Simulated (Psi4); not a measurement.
# SnCl2F2 (SMILES [F][Sn]([F])([Cl])[Cl]): M06-L/def2-SVP (core potential)

What is the vertical ionisation energy of SnCl2F2 at M06-L/def2-SVP (core potential)? 

The calculation is run with Psi4 1.11.

5 further runs of the same task are left out: 5 that didn't finish.

**1. The system as given**

SnCl2F2 has 5 atoms, charge 0, and is taken as a singlet. SMILES: `[F][Sn]([F])([Cl])[Cl]`. The coordinates come from a PBE0-D4/def2-TZVP relaxation.

Bond lengths: F1–Sn2 1.887 Å, Sn2–F3 1.887 Å, Sn2–Cl4 2.271 Å, Sn2–Cl5 2.271 Å. Angles: F1–Sn2–F3 105.5°, F1–Sn2–Cl4 109.3°, F1–Sn2–Cl5 109.3°, F3–Sn2–Cl4 109.2°, F3–Sn2–Cl5 109.2°, Cl4–Sn2–Cl5 114.0°.

**2. The energy at M06-L/def2-SVP (core potential)**

File input.in:

```
memory 2200 MB

molecule molecule1 {
  F     -0.136000    -0.318500     1.871500
  Sn     0.031600    -0.036600     0.013600
  F      1.509000    -1.080200    -0.523100
  Cl    -1.837700    -0.793000    -1.030000
  Cl     0.483000     2.154700    -0.373400
  symmetry c1
  no_reorient
  no_com
}

set globals {
  reference            rks
  puream               true
  e_convergence        1e-09
  d_convergence        1e-08
  scf_type             pk
  dft_radial_points    99
  dft_spherical_points 590
}

energy_value, wavefunction = energy('m06-l/def2-SVP', return_wfn=True)
oeprop(wavefunction, 'MAYER_INDICES', 'QUADRUPOLE', 'WIBERG_LOWDIN_INDICES')
print_variables()
```

Started as:

```console
$ psi4 input.in input.out -n 1
```

input.out:

```text
[...]
    !!!  WARNING: ECP capability is in beta. Please check occupations closely.  !!!
[...]
  Running in c1 symmetry.
[...]
  Nuclear repulsion =  435.160608896010217
[...]
  Multiplicity = 1
[...]
  Nalpha       = 37
  Nbeta        = 37
[...]
    Number of basis functions: 90
[...]
   @RKS iter   1: -1334.05815505137434   -1.31225e+00   7.43268e-03 ADIIS/DIIS
[...]
   @RKS iter  12: -1334.21693143270113   -5.91172e-12   7.86217e-09 DIIS
[...]
    Orbital Energies [Eh]
    ---------------------
    Doubly Occupied:
       1A   -101.175828     2A   -101.175796     3A    -24.499989
       4A    -24.499959     5A     -9.445345     6A     -9.445336
       7A     -7.156659     8A     -7.156651     9A     -7.148282
      10A     -7.148273    11A     -7.148262    12A     -7.148255
      13A     -5.126674    14A     -3.481238    15A     -3.479861
      16A     -3.479107    17A     -1.162975    18A     -1.152457
      19A     -1.088922    20A     -1.082226    21A     -1.081748
      22A     -1.066810    23A     -1.041691    24A     -0.822377
      25A     -0.808494    26A     -0.520170    27A     -0.423511
      28A     -0.419843    29A     -0.417537    30A     -0.376447
      31A     -0.375325    32A     -0.371577    33A     -0.367643
      34A     -0.340373    35A     -0.337789    36A     -0.332503
[...]
  @RKS Final Energy: -1334.21693143270113
   => Energetics <=
    Nuclear Repulsion Energy =            435.1606088960102170
    One-Electron Energy =               -2792.6979462631161368
    Two-Electron Energy =                1119.1874048150884846
    DFT Exchange-Correlation Energy =     -95.8669988806837239
    Empirical Dispersion Energy =           0.0000000000000000
    VV10 Nonlocal Energy =                  0.0000000000000000
    Total Energy =                      -1334.2169314327011307
[...]
 Multipole Moments:
 ------------------------------------------------------------------------------------
     Multipole            Electronic (a.u.)      Nuclear  (a.u.)        Total (a.u.)
 ------------------------------------------------------------------------------------
 L = 1.  Multiply by 2.5417464519 to convert [e a0] to [Debye]
 Dipole X            :         18.5804493          -18.8551204           -0.2746710
 Dipole Y            :        -18.1570292           18.4350342            0.2780051
 Dipole Z            :         21.3095499          -21.5863415           -0.2767916
 Magnitude           :                                                    0.4788993
 L = 2.  Multiply by 1.3450342976 to convert [e a0^2] to [Debye ang]
 Quadrupole XX       :       -338.0721353          293.0397095          -45.0324258
 Quadrupole XY       :        -99.7129444          100.5628957            0.8499513
[...]
```

Run time: 14 s. Hardware: 1 thread of Intel Xeon 6975P-C (Granite Rapids), shared host; peak memory 0.94 GiB.

**3. The doublet cation: energy and forces at UM06-L/def2-SVP (core potential)**

File cl2f2sn.inp:

```
memory 2200 mb

molecule molecule1 {
  1 2
  F     -0.25700275    -0.60187777     3.53662244
  Sn     0.05971535    -0.06916398     0.02570028
  F      2.85159672    -2.04128216    -0.98851574
  Cl    -3.47274970    -1.49855282    -1.94641791
  Cl     0.91273772     4.07179288    -0.70562373
  units bohr
  symmetry c1
}

set reference uks
set puream true
set e_convergence 1e-09
set d_convergence 1e-08
set scf_type pk
set dft_radial_points 99
set dft_spherical_points 590
set maxiter 100

E, wfn = gradient("m06-l/def2-SVP", return_wfn=True)
```

Started as:

```console
$ psi4 -i cl2f2sn.inp -o cl2f2sn.out -n 1
```

cl2f2sn.out (excerpt; [...] marks lines left out):

```text
[...]
    !!!  WARNING: ECP capability is in beta. Please check occupations closely.  !!!
[...]
  Running in c1 symmetry.
[...]
  Nuclear repulsion =  435.160609086283159
[...]
  Multiplicity = 2
[...]
  Nalpha       = 37
  Nbeta        = 36
[...]
    Number of basis functions: 90
[...]
   @UKS iter   1: -1333.58200505153468   -8.48033e-01   7.53269e-03 DIIS/ADIIS
[...]
   @UKS iter  45: -1333.76836584442412   -6.82121e-13   6.73408e-09 DIIS
[...]
   @S^2 Observed:                7.522356994E-01
[...]
  @UKS Final Energy: -1333.76836584442412
   => Energetics <=
    Nuclear Repulsion Energy =            435.1606090862831593
    One-Electron Energy =               -2775.1785828254924127
    Two-Electron Energy =                1101.6912156653474995
    DFT Exchange-Correlation Energy =     -95.4416077705625696
    Empirical Dispersion Energy =           0.0000000000000000
    VV10 Nonlocal Energy =                  0.0000000000000000
    Total Energy =                      -1333.7683658444241246
[...]
 Multipole Moments:
 ------------------------------------------------------------------------------------
     Multipole            Electronic (a.u.)      Nuclear  (a.u.)        Total (a.u.)
 ------------------------------------------------------------------------------------
 L = 1.  Multiply by 2.5417464519 to convert [e a0] to [Debye]
 Dipole X            :          7.2912760           -8.1149821           -0.8237060
 Dipole Y            :         -7.3787648            8.2122981            0.8335333
 Dipole Z            :          7.3583222           -8.1894411           -0.8311189
 Magnitude           :                                                    1.4366726
[...]
  -Total Gradient:
     Atom            X                  Y                   Z
    ------   -----------------  -----------------  -----------------
       1        0.004076456166     0.000571793940    -0.016970674874
       2       -0.016401241443     0.016598455937    -0.016505047484
       3       -0.012988359053     0.008462080235     0.007921411233
       4        0.028867065107     0.008038877306     0.017276881362
       5       -0.003781506700    -0.033440039233     0.008042572203
[...]
```

Run time: 66 s. Hardware: 1 thread of Intel Xeon 6975P-C (Granite Rapids), shared host; peak memory 0.94 GiB.

**4. Results**

At M06-L/def2-SVP (core potential):

| quantity | value |
| --- | --- |
| singlet SnCl2F2: total energy | -1334.21693 Eh |
| singlet SnCl2F2: dipole moment | 1.22 D |
| singlet SnCl2F2: HOMO energy | -8.97 eV |
| singlet SnCl2F2: LUMO energy | -3.85 eV |
| singlet SnCl2F2: HOMO–LUMO gap | 5.12 eV |
| doublet cation: total energy | -1333.76837 Eh |
| doublet cation: HOMO energy (highest over α and β) | -15.30 eV |
| doublet cation: LUMO energy (lowest over α and β) | -15.26 eV |
| doublet cation: ⟨S²⟩ | 0.752 |
| doublet cation: largest force on an atom | 1.779 eV/Å |
| vertical ionisation energy (to the doublet cation) | 12.206 eV |

Removing an electron at fixed nuclei costs 12.21 eV (281 kcal/mol). The negative HOMO energy of the first species, 8.97 eV, lies 3.23 eV below that difference.
